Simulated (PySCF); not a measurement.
**C6H11NO: runs on many settings**

Aim: see how C6H11NO (`CC(C)=CCNC=O`) answers to the choice of functional, basis, grid and SCF options.

Programs: PySCF 2.14.0, with density-fitted response routines of our own. Each step states its level of theory. These are calculated values for one molecule, in the gas phase or a continuum, unless marked as measured. Atoms count from 0, in the outputs and in this text.

1 further run of the same task is left out (it didn't finish).

**1. Starting geometry**

19 atoms, charge 0, multiplicity 1; geometry from: GFN2-xTB.

Bonds of the start (Å): C0–C1 1.50, C1–C2 1.50, C1–C3 1.33, C3–C4 1.50, C4–N5 1.45, N5–C6 1.34, C6–O7 1.21, C0–H8 1.09, C0–H9 1.09, C0–H10 1.09, C2–H11 1.09, C2–H12 1.09, C2–H13 1.09, C3–H14 1.08, C4–H15 1.09, C4–H16 1.09, N5–H17 1.01, C6–H18 1.11.

**2. Indirect couplings: BLYP/3-21G**

What the job is given:

```
{"job": {"kind": "j", "xc": "BLYP", "basis": "3-21G"}, "charge": 0, "multiplicity": 1}
C     -2.236799    -0.141335    -1.372951
C     -1.260550    -0.004144    -0.241309
C     -1.810415     0.729129     0.945276
C     -0.040165    -0.521559    -0.326721
C      1.044484    -0.486932     0.707505
N      2.154739     0.342016     0.266145
C      3.382979    -0.152167     0.038021
O      3.723956    -1.294433     0.216717
H     -1.819342    -0.725856    -2.188002
H     -2.514566     0.841044    -1.754220
H     -3.147035    -0.627549    -1.024113
H     -2.565654     0.118454     1.439690
H     -1.045456     0.982128     1.672094
H     -2.293882     1.648744     0.618655
H      0.250498    -1.020613    -1.242048
H      1.459321    -1.489515     0.845369
H      0.681059    -0.120605     1.671062
H      1.949406     1.304577     0.051620
H      4.077619     0.627866    -0.330251
```

With the program's defaults for keys left out, this is: BLYP/3-21G indirect spin-spin coupling, non-relativistic, gas phase.

Command:

```sh
$ OMP_NUM_THREADS=1 python probes_run.py task.json out
```

The driver reads the jobs from task.json and runs them one after another.

Standard output:

```text
coarse grid: 15488 points
cycle   1  E = -362.7977080418  dE =  8.088e-01  |g| = 1.006e+00  |ddm| = 4.247e+00
cycle   2  E = -360.9391940253  dE =  1.859e+00  |g| = 2.875e+00  |ddm| = 5.652e+00
cycle   3  E = -362.9379087386  dE = -1.999e+00  |g| = 5.561e-01  |ddm| = 5.203e+00
cycle   4  E = -363.0052203304  dE = -6.731e-02  |g| = 2.255e-01  |ddm| = 8.283e-01
cycle   5  E = -363.0139995449  dE = -8.779e-03  |g| = 1.059e-01  |ddm| = 2.628e-01
cycle   6  E = -363.0164362712  dE = -2.437e-03  |g| = 3.009e-02  |ddm| = 1.247e-01
cycle   7  E = -363.0166248806  dE = -1.886e-04  |g| = 1.526e-02  |ddm| = 4.128e-02
cycle   8  E = -363.0166868215  dE = -6.194e-05  |g| = 2.098e-03  |ddm| = 1.684e-02
cycle   9  E = -363.0166876763  dE = -8.549e-07  |g| = 6.901e-04  |ddm| = 3.245e-03
final grid: 148544 points
cycle  10  E = -363.0523700698  dE = -2.502e-05  |g| = 7.436e-03  |ddm| = 2.590e-02
cycle  11  E = -363.0523406379  dE =  2.943e-05  |g| = 1.362e-02  |ddm| = 2.102e-02
cycle  12  E = -363.0523772434  dE = -3.661e-05  |g| = 5.480e-03  |ddm| = 1.701e-02
cycle  13  E = -363.0523835374  dE = -6.294e-06  |g| = 4.187e-04  |ddm| = 5.601e-03
cycle  14  E = -363.0523835775  dE = -4.003e-08  |g| = 1.669e-04  |ddm| = 5.170e-04
cycle  15  E = -363.0523835835  dE = -6.052e-09  |g| = 4.230e-05  |ddm| = 1.714e-04
cycle  16  E = -363.0523835839  dE = -3.995e-10  |g| = 1.362e-05  |ddm| = 5.199e-05
converged SCF energy = -363.0523835839

Indirect spin-spin couplings (Hz)
  i      j    bonds     total        FC       PSO       DSO        SD
  0 C    1 C    1     34.491    35.097    -0.832     0.226         -
  0 C    2 C    2      1.637     1.775    -0.131    -0.007         -
  0 C    3 C    2      0.369     0.573    -0.187    -0.017         -
  0 C    4 C    3      3.350     3.378     0.028    -0.055         -
  0 C    5 N    4      0.282     0.279    -0.009     0.012     0.000
  0 C    8 H    1    101.182    99.340     1.082     0.760         -
  0 C    9 H    1    100.252    98.338     1.153     0.761         -
  0 C   10 H    1    100.729    98.825     1.144     0.760         -
  0 C   11 H    3      1.029     1.079     0.013    -0.063         -
  0 C   12 H    3      5.570     5.848     0.160    -0.438         -
  0 C   13 H    3      2.473     2.453    -0.027     0.047         -
  0 C   14 H    3      5.613     5.661    -0.127     0.079         -
  0 C   15 H    4     -0.885    -0.776     0.108    -0.218         -
  0 C   16 H    4     -0.427    -0.293     0.105    -0.239         -
  0 C   18 H    6     -0.181    -0.105     0.059    -0.136         -
  1 C    2 C    1     34.422    35.048    -0.858     0.233         -
  1 C    3 C    1     62.024    68.159    -6.386     0.251         -
  1 C    4 C    2     -0.024     0.119    -0.145     0.002         -
  1 C    5 N    3     -1.536    -1.531    -0.037     0.005     0.026
  1 C    8 H    2     -3.132    -2.816    -0.224    -0.092         -
  1 C    9 H    2     -5.441    -5.427     0.034    -0.048         -
  1 C   10 H    2     -5.534    -5.502     0.014    -0.046         -
  1 C   11 H    2     -5.819    -5.841     0.051    -0.029         -
  1 C   12 H    2     -3.262    -3.004    -0.189    -0.068         -
  1 C   13 H    2     -5.030    -4.963    -0.034    -0.033         -
  1 C   14 H    2     -2.250    -0.683    -1.307    -0.260         -
  1 C   15 H    3      5.382     5.601     0.067    -0.286         -
  1 C   16 H    3      2.442     2.649    -0.316     0.110         -
  1 C   18 H    5      0.373     0.483     0.076    -0.186         -
  2 C    3 C    2     -0.222    -0.008    -0.190    -0.024         -
  2 C    4 C    3      2.506     2.614    -0.133     0.026         -
  2 C    5 N    4      0.259     0.254     0.001     0.002     0.002
  2 C    8 H    3      5.476     5.766     0.160    -0.450         -
  2 C    9 H    3      1.462     1.486     0.002    -0.026         -
  2 C   10 H    3      1.754     1.762    -0.019     0.011         -
  2 C   11 H    1    101.733    99.792     1.164     0.778         -
  2 C   12 H    1     99.803    97.855     1.135     0.813         -
  2 C   13 H    1    101.590    99.648     1.162     0.781         -
  2 C   14 H    3      5.182     5.542     0.105    -0.465         -
  2 C   15 H    4     -0.591    -0.454     0.060    -0.197         -
  2 C   16 H    4      0.410     0.204    -0.105     0.311         -
  2 C   18 H    6     -0.172    -0.086     0.063    -0.150         -
  3 C    4 C    1     38.596    39.133    -0.799     0.262         -
  3 C    5 N    2      0.612     0.430     0.148    -0.023     0.058
  3 C    6 C    3      0.791     0.798     0.017    -0.024         -
  3 C    7 O    4     -0.165    -0.169    -0.007     0.011         -
  3 C    8 H    3      4.137     4.299    -0.299     0.136         -
  3 C    9 H    3      4.931     5.216     0.023    -0.309         -
  3 C   10 H    3      5.245     5.529     0.043    -0.328         -
  3 C   11 H    3      4.959     5.216     0.020    -0.276         -
  3 C   12 H    3      2.572     2.806    -0.302     0.068         -
  3 C   13 H    3      4.607     4.895     0.080    -0.368         -
  3 C   14 H    1    116.205   114.599     0.483     1.122         -
  3 C   15 H    2     -5.229    -5.212    -0.040     0.023         -
  3 C   16 H    2     -1.865    -1.712    -0.114    -0.040         -
  3 C   17 H    3      0.499     0.425    -0.011     0.085         -
  3 C   18 H    4     -0.541    -0.406     0.091    -0.226         -
  4 C    5 N    1     -9.199    -8.730     0.017    -0.115    -0.372
  4 C    6 C    2     -0.792    -0.586    -0.190    -0.017         -
  4 C    7 O    3     -0.443    -0.823     0.383    -0.002         -
  4 C   10 H    4     -0.846    -0.714     0.088    -0.219         -
  4 C   11 H    4     -0.739    -0.657     0.009    -0.091         -
  4 C   12 H    4      0.520     0.317    -0.162     0.365         -
  4 C   13 H    4     -0.550    -0.402     0.042    -0.190         -
  4 C   14 H    2      1.835     1.935    -0.032    -0.068         -
  4 C   15 H    1    112.751   111.093     0.537     1.121         -
  4 C   16 H    1    108.501   106.690     0.686     1.126         -
  4 C   17 H    2      2.002     2.194     0.158    -0.350         -
  4 C   18 H    3      2.749     3.132     0.119    -0.502         -
  5 N    6 C    1     -9.773   -11.956     2.344    -0.126    -0.035
  5 N    7 O    2     -0.133     1.496    -2.336    -0.016     0.722
  5 N    9 H    5     -0.981    -0.996    -0.020     0.033     0.002
  5 N   10 H    5     -0.623    -0.654    -0.039     0.078    -0.007
  5 N   11 H    5     -0.647    -0.687    -0.036     0.073     0.003
  5 N   13 H    5     -0.421    -0.439    -0.021     0.033     0.006
  5 N   14 H    3     -0.421    -0.437     0.033    -0.030     0.014
  5 N   15 H    2      0.857     1.055    -0.171    -0.019    -0.008
  5 N   16 H    2     -0.233    -0.123    -0.115     0.003     0.001
  5 N   17 H    1    -63.860   -61.241    -2.134    -0.531     0.045
  5 N   18 H    2    -15.005   -15.474     0.386     0.072     0.011
  6 C    7 O    1     25.596    16.475     9.248    -0.126         -
  6 C   10 H    6     -0.158    -0.051     0.062    -0.169         -
  6 C   15 H    3      2.741     3.048    -0.446     0.139         -
  6 C   16 H    3      1.967     2.257     0.037    -0.327         -
  6 C   17 H    2      3.426     4.699    -0.812    -0.461         -
  6 C   18 H    1    127.439   126.053     0.099     1.287         -
  7 O   15 H    4      0.321     0.227     0.320    -0.226         -
  7 O   16 H    4     -0.166    -0.498     0.200     0.133         -
  7 O   17 H    3      2.237     0.432     1.377     0.428         -
  7 O   18 H    2     -2.208    -4.246     1.699     0.338         -
  8 H    9 H    2    -12.090   -10.748     1.047    -2.389         -
  8 H   10 H    2    -12.079   -10.720     1.039    -2.398         -
  8 H   11 H    4     -1.105    -0.201     0.579    -1.483         -
  8 H   12 H    4      1.018     2.043     0.724    -1.749         -
  8 H   13 H    4     -0.684     0.260     0.624    -1.569         -
  8 H   14 H    4      0.776    -0.332    -0.946     2.054         -
  8 H   15 H    5     -0.211     0.059     0.208    -0.478         -
  8 H   16 H    5     -0.614    -0.004     0.444    -1.054         -
  8 H   17 H    6     -0.160    -0.004     0.115    -0.271         -
  8 H   18 H    7     -0.218     0.012     0.152    -0.382         -
  9 H   10 H    2    -14.736   -13.598     1.153    -2.291         -
  9 H   11 H    4     -1.638    -1.102     0.362    -0.898         -
  9 H   12 H    4     -1.015    -0.186     0.521    -1.350         -
  9 H   14 H    4     -2.186    -1.565     0.291    -0.912         -
  9 H   15 H    5      0.781     1.425     0.459    -1.103         -
  9 H   16 H    5     -0.460     0.057     0.379    -0.895         -
 10 H   11 H    4     -0.510    -1.004    -0.532     1.026         -
 10 H   12 H    4     -0.895     0.057     0.625    -1.576         -
 10 H   13 H    4     -0.828    -0.685     0.034    -0.176         -
 10 H   14 H    4     -2.211    -1.511     0.356    -1.056         -
 10 H   15 H    5      1.725     2.157     0.283    -0.715         -
 10 H   16 H    5     -0.398     0.045     0.318    -0.761         -
 10 H   17 H    6     -0.454    -0.038     0.332    -0.748         -
 10 H   18 H    7     -0.185     0.224     0.289    -0.698         -
 11 H   12 H    2    -12.616   -11.399     1.025    -2.243         -
 11 H   13 H    2    -14.825   -13.711     1.134    -2.249         -
 11 H   14 H    4     -2.955    -1.943     0.559    -1.571         -
 11 H   15 H    5      1.199     1.587     0.220    -0.608         -
 11 H   17 H    6     -0.463    -0.065     0.324    -0.722         -
 11 H   18 H    7     -0.217     0.236     0.321    -0.774         -
 12 H   13 H    2    -11.771   -10.505     0.982    -2.248         -
 12 H   14 H    4     -1.525    -0.407     0.542    -1.660         -
 12 H   15 H    5     -0.262     0.022     0.231    -0.515         -
 12 H   16 H    5      1.573    -0.498    -1.483     3.554         -
 12 H   17 H    6      0.565    -0.001    -0.404     0.970         -
 12 H   18 H    7     -0.233     0.022     0.172    -0.427         -
 13 H   14 H    4     -2.141    -1.116     0.590    -1.615         -
 13 H   15 H    5      0.599     1.362     0.540    -1.304         -
 13 H   16 H    5     -0.362    -0.030     0.237    -0.569         -
 13 H   18 H    7     -0.188     0.128     0.201    -0.517         -
 14 H   15 H    3      4.032     3.918    -0.076     0.191         -
 14 H   16 H    3      6.478     8.074     0.960    -2.556         -
 14 H   17 H    4     -0.480    -0.053     0.191    -0.618         -
 14 H   18 H    5     -0.320     0.093     0.227    -0.639         -
 15 H   16 H    2    -12.203   -11.427     0.795    -1.571         -
 15 H   17 H    3      6.449     8.594     1.309    -3.454         -
 15 H   18 H    4     -1.883    -0.545     0.635    -1.973         -
 16 H   17 H    3      0.556     1.051     0.246    -0.741         -
 16 H   18 H    4     -1.484    -0.452     0.613    -1.645         -
 17 H   18 H    3      1.133     1.278    -0.242     0.097         -
```

It took 28 s on 1 thread of Arm Neoverse N1, shared host; peak memory 0.46 GiB.

The basis is not made for couplings: without tight functions at the nuclei these values are rough.

A choice of the couplings up to four bonds, sorted by the number of bonds, with means over like pairs; isotopes 13C, 1H, 15N, 17O:

| pair | bonds | J (Hz) | Fermi contact (Hz) | dihedral (°) |
| --- | --- | --- | --- | --- |
| C6–H18 | 1 | 127.4 | 126.1 | – |
| C3–H14 | 1 | 116.2 | 114.6 | – |
| C4–H15 | 1 | 110.6 | 108.9 | – |
| C2–H11 | 1 | 101.0 | 99.1 | – |
| C0–H8 | 1 | 100.7 | 98.8 | – |
| N5–H17 | 1 | -63.9 | -61.2 | – |
| C1–C3 | 1 | 62.0 | 68.2 | – |
| C3–C4 | 1 | 38.6 | 39.1 | – |
| C0–C1 | 1 | 34.5 | 35.1 | – |
| N5–H18 | 2 | -15.0 | -15.5 | – |
| H11–H12 | 2 | -13.1 | -11.9 | – |
| H8–H9 | 2 | -13.0 | -11.7 | – |
| H15–H16 | 2 | -12.2 | -11.4 | – |
| C1–H11 | 2 | -4.7 | -4.6 | – |
| C1–H8 | 2 | -4.7 | -4.6 | – |
| C3–H15 | 2 | -3.5 | -3.5 | – |
| C6–H17 | 2 | 3.4 | 4.7 | – |
| C1–H14 | 2 | -2.2 | -0.7 | – |
| C0–H14 | 3 | 5.6 | 5.7 | 2 |
| H14–H15 | 3 | 5.3 | 6.0 | – |
| C2–H14 | 3 | 5.2 | 5.5 | -179 |
| C3–H8 | 3 | 4.8 | 5.0 | – |
| C3–H11 | 3 | 4.0 | 4.3 | – |
| C1–H15 | 3 | 3.9 | 4.1 | – |
| H15–H17 | 3 | 3.5 | 4.8 | – |
| C0–C4 | 3 | 3.4 | 3.4 | -179 |
| C0–H11 | 3 | 3.0 | 3.1 | – |
| H11–H14 | 4 | -2.2 | -1.2 | – |
| H15–H18 | 4 | -1.7 | -0.5 | – |
| H8–H14 | 4 | -1.2 | -1.1 | – |

The spin-dipole term was solved for some atoms only; pairs without it lack that part.

The response was solved for the nuclei of C, H, N alone, so couplings that need other nuclei can be missing.

Quadrupole couplings from the field gradients of the same density:

| atom | isotope | eQq/h (MHz) | η |
| --- | --- | --- | --- |
| O7 | 17O | 7.989 | 0.02 |
| N5 | 14N | -4.239 | 0.09 |

**3. NMR shieldings: WP04/pcSseg-1**

Same as in step 2 but for these lines:

```diff
@@ -1,2 +1,2 @@
-{"job": {"kind": "j", "xc": "BLYP", "basis": "3-21G"}, "charge": 0, "multiplicity": 1}
+{"job": {"kind": "nmr", "xc": "WP04", "basis": "pcSseg-1", "pop": true, "scf": {"guess": "huckel"}}, "charge": 0, "multiplicity": 1}
 C     -2.236799    -0.141335    -1.372951
```

With the program's defaults for keys left out, this is: GIAO WP04/pcSseg-1 NMR shielding, non-relativistic, gas phase.

Standard output:

```text
final grid: 148544 points
cycle   1  E = -363.5344680596  dE =  6.194e+00  |g| = 6.062e+00  |ddm| = 6.436e+00
cycle   2  E = -286.8159625216  dE =  7.672e+01  |g| = 1.575e+01  |ddm| = 4.716e+01
cycle   3  E = -369.1302961754  dE = -8.231e+01  |g| = 4.641e+00  |ddm| = 4.691e+01
cycle   4  E = -371.7555350293  dE = -2.625e+00  |g| = 1.997e+00  |ddm| = 6.984e+00
cycle   5  E = -366.8550991144  dE =  4.900e+00  |g| = 3.817e+00  |ddm| = 9.704e+00
cycle   6  E = -373.7643421970  dE = -6.909e+00  |g| = 8.333e-01  |ddm| = 9.185e+00
cycle   7  E = -373.8336264808  dE = -6.928e-02  |g| = 6.033e-01  |ddm| = 1.041e+00
cycle   8  E = -373.9060282483  dE = -7.240e-02  |g| = 1.474e-01  |ddm| = 5.473e-01
cycle   9  E = -373.9091215901  dE = -3.093e-03  |g| = 9.349e-02  |ddm| = 1.438e-01
cycle  10  E = -373.9114603733  dE = -2.339e-03  |g| = 4.050e-02  |ddm| = 1.093e-01
cycle  11  E = -373.9117837540  dE = -3.234e-04  |g| = 2.106e-02  |ddm| = 4.710e-02
cycle  12  E = -373.9118739401  dE = -9.019e-05  |g| = 5.040e-03  |ddm| = 1.570e-02
cycle  13  E = -373.9118802758  dE = -6.336e-06  |g| = 1.390e-03  |ddm| = 6.028e-03
cycle  14  E = -373.9118807054  dE = -4.296e-07  |g| = 2.770e-04  |ddm| = 1.252e-03
cycle  15  E = -373.9118807241  dE = -1.872e-08  |g| = 6.622e-05  |ddm| = 4.305e-04
cycle  16  E = -373.9118807247  dE = -5.458e-10  |g| = 4.649e-05  |ddm| = 7.704e-05
cycle  17  E = -373.9118807251  dE = -4.200e-10  |g| = 6.077e-06  |ddm| = 3.209e-05
converged SCF energy = -373.9118807251

GIAO shielding tensors (ppm)
atom      isotropic    diamagn.    paramagn.     s11        s22        s33       span
  0 C      146.059     248.455    -102.396    127.980    136.346    173.853     45.873
  1 C       31.270     263.395    -232.125    -79.675     27.326    146.158    225.833
  2 C      154.971     250.208     -95.237    139.225    153.317    172.369     33.144
  3 C       46.156     260.147    -213.992    -55.446     67.529    126.385    181.831
  4 C      135.663     252.274    -116.611    106.559    145.196    155.235     48.676
  5 N      110.150     331.260    -221.111      5.354    131.827    193.268    187.915
  6 C       15.515     243.151    -227.636    -83.071     46.491     83.124    166.196
  7 O      -72.508     402.771    -475.279   -366.002   -191.619    340.097    706.098
  8 H       30.255      31.838      -1.583     26.516     29.570     34.679      8.163
  9 H       30.250      29.993       0.257     27.159     28.387     35.204      8.045
 10 H       30.230      28.706       1.524     26.928     28.538     35.224      8.297
 11 H       30.396      29.793       0.603     27.168     27.845     36.175      9.007
 12 H       29.873      34.199      -4.326     25.223     30.761     33.634      8.411
 13 H       30.544      30.624      -0.081     27.029     28.986     35.616      8.587
 14 H       26.772      37.267     -10.495     23.685     25.679     30.952      7.266
 15 H       27.090      32.747      -5.657     22.688     27.357     31.224      8.536
 16 H       28.652      34.415      -5.763     24.047     28.700     33.208      9.161
 17 H       27.651      36.508      -8.857     23.291     29.585     30.076      6.784
 18 H       24.099      24.661      -0.562     20.470     23.987     27.841      7.371
```

It took 71 s on 1 thread of Arm Neoverse N1, shared host; peak memory 0.89 GiB.

The references, computed at this level on geometries of the same kind, shield at (ppm): 1H TMS 32.00, 13C TMS 175.1, 15N NH3 249.2, 17O H2O 319.3. Their shielding less the atom's gives the shift. The references are single molecules in the gas phase, so shifts against H2O, NH3, PH3, H3PO4 or CFCl3 are not on the usual liquid scales and can be off by tens of ppm. Atoms listed in one row are averaged.

| atoms | environment | σ (ppm) | δ (ppm) |
| --- | --- | --- | --- |
| C6 | amide carbonyl carbon | 15.5 | 159.6 |
| C1 | fully substituted alkene carbon | 31.3 | 143.8 |
| C3 | alkene CH | 46.2 | 128.9 |
| C4 | allylic sp3 CH2 bonded to N | 135.7 | 39.4 |
| C0 | allylic methyl carbon | 146.1 | 29.0 |
| C2 | allylic methyl carbon | 155.0 | 20.1 |
| H18 | hydrogen on an amide carbonyl carbon | 24.10 | 7.90 |
| H14 | hydrogen on an alkene CH | 26.77 | 5.22 |
| H17 | hydrogen on an amide-type nitrogen | 27.65 | 4.35 |
| H15, H16 | hydrogen on an allylic sp3 CH2 bonded to N | 27.87 | 4.13 |
| H8, H9, H10 | hydrogen on an allylic methyl carbon | 30.24 | 1.75 |
| H11, H12, H13 | hydrogen on an allylic methyl carbon | 30.27 | 1.73 |
| N5 | amide-type nitrogen | 110.1 | 139.1 |
| O7 | amide-type carbonyl oxygen | -72.5 | 391.8 |

Charges from the same density, by scheme (e):

| atoms | Mulliken | IAO | Hirshfeld | ESP fit |
| --- | --- | --- | --- | --- |
| C0 | -0.02 | -0.42 | -0.09 | -0.54 |
| C1 | -0.43 | 0.02 | 0.01 | 0.45 |
| C2 | -0.03 | -0.42 | -0.09 | -0.57 |
| C3 | -0.09 | -0.19 | -0.06 | -0.66 |
| C4 | 0.18 | -0.16 | 0.00 | 0.50 |
| N5 | -0.46 | -0.37 | -0.11 | -0.58 |
| C6 | 0.45 | 0.32 | 0.15 | 0.45 |
| O7 | -0.48 | -0.52 | -0.31 | -0.52 |

Mayer bond orders: C0–C1 1.07, C1–C2 1.08, C1–C3 1.85, C3–C4 1.07, C4–N5 0.88, N5–C6 1.21, C6–O7 1.86.

[end of part 1 of 3]
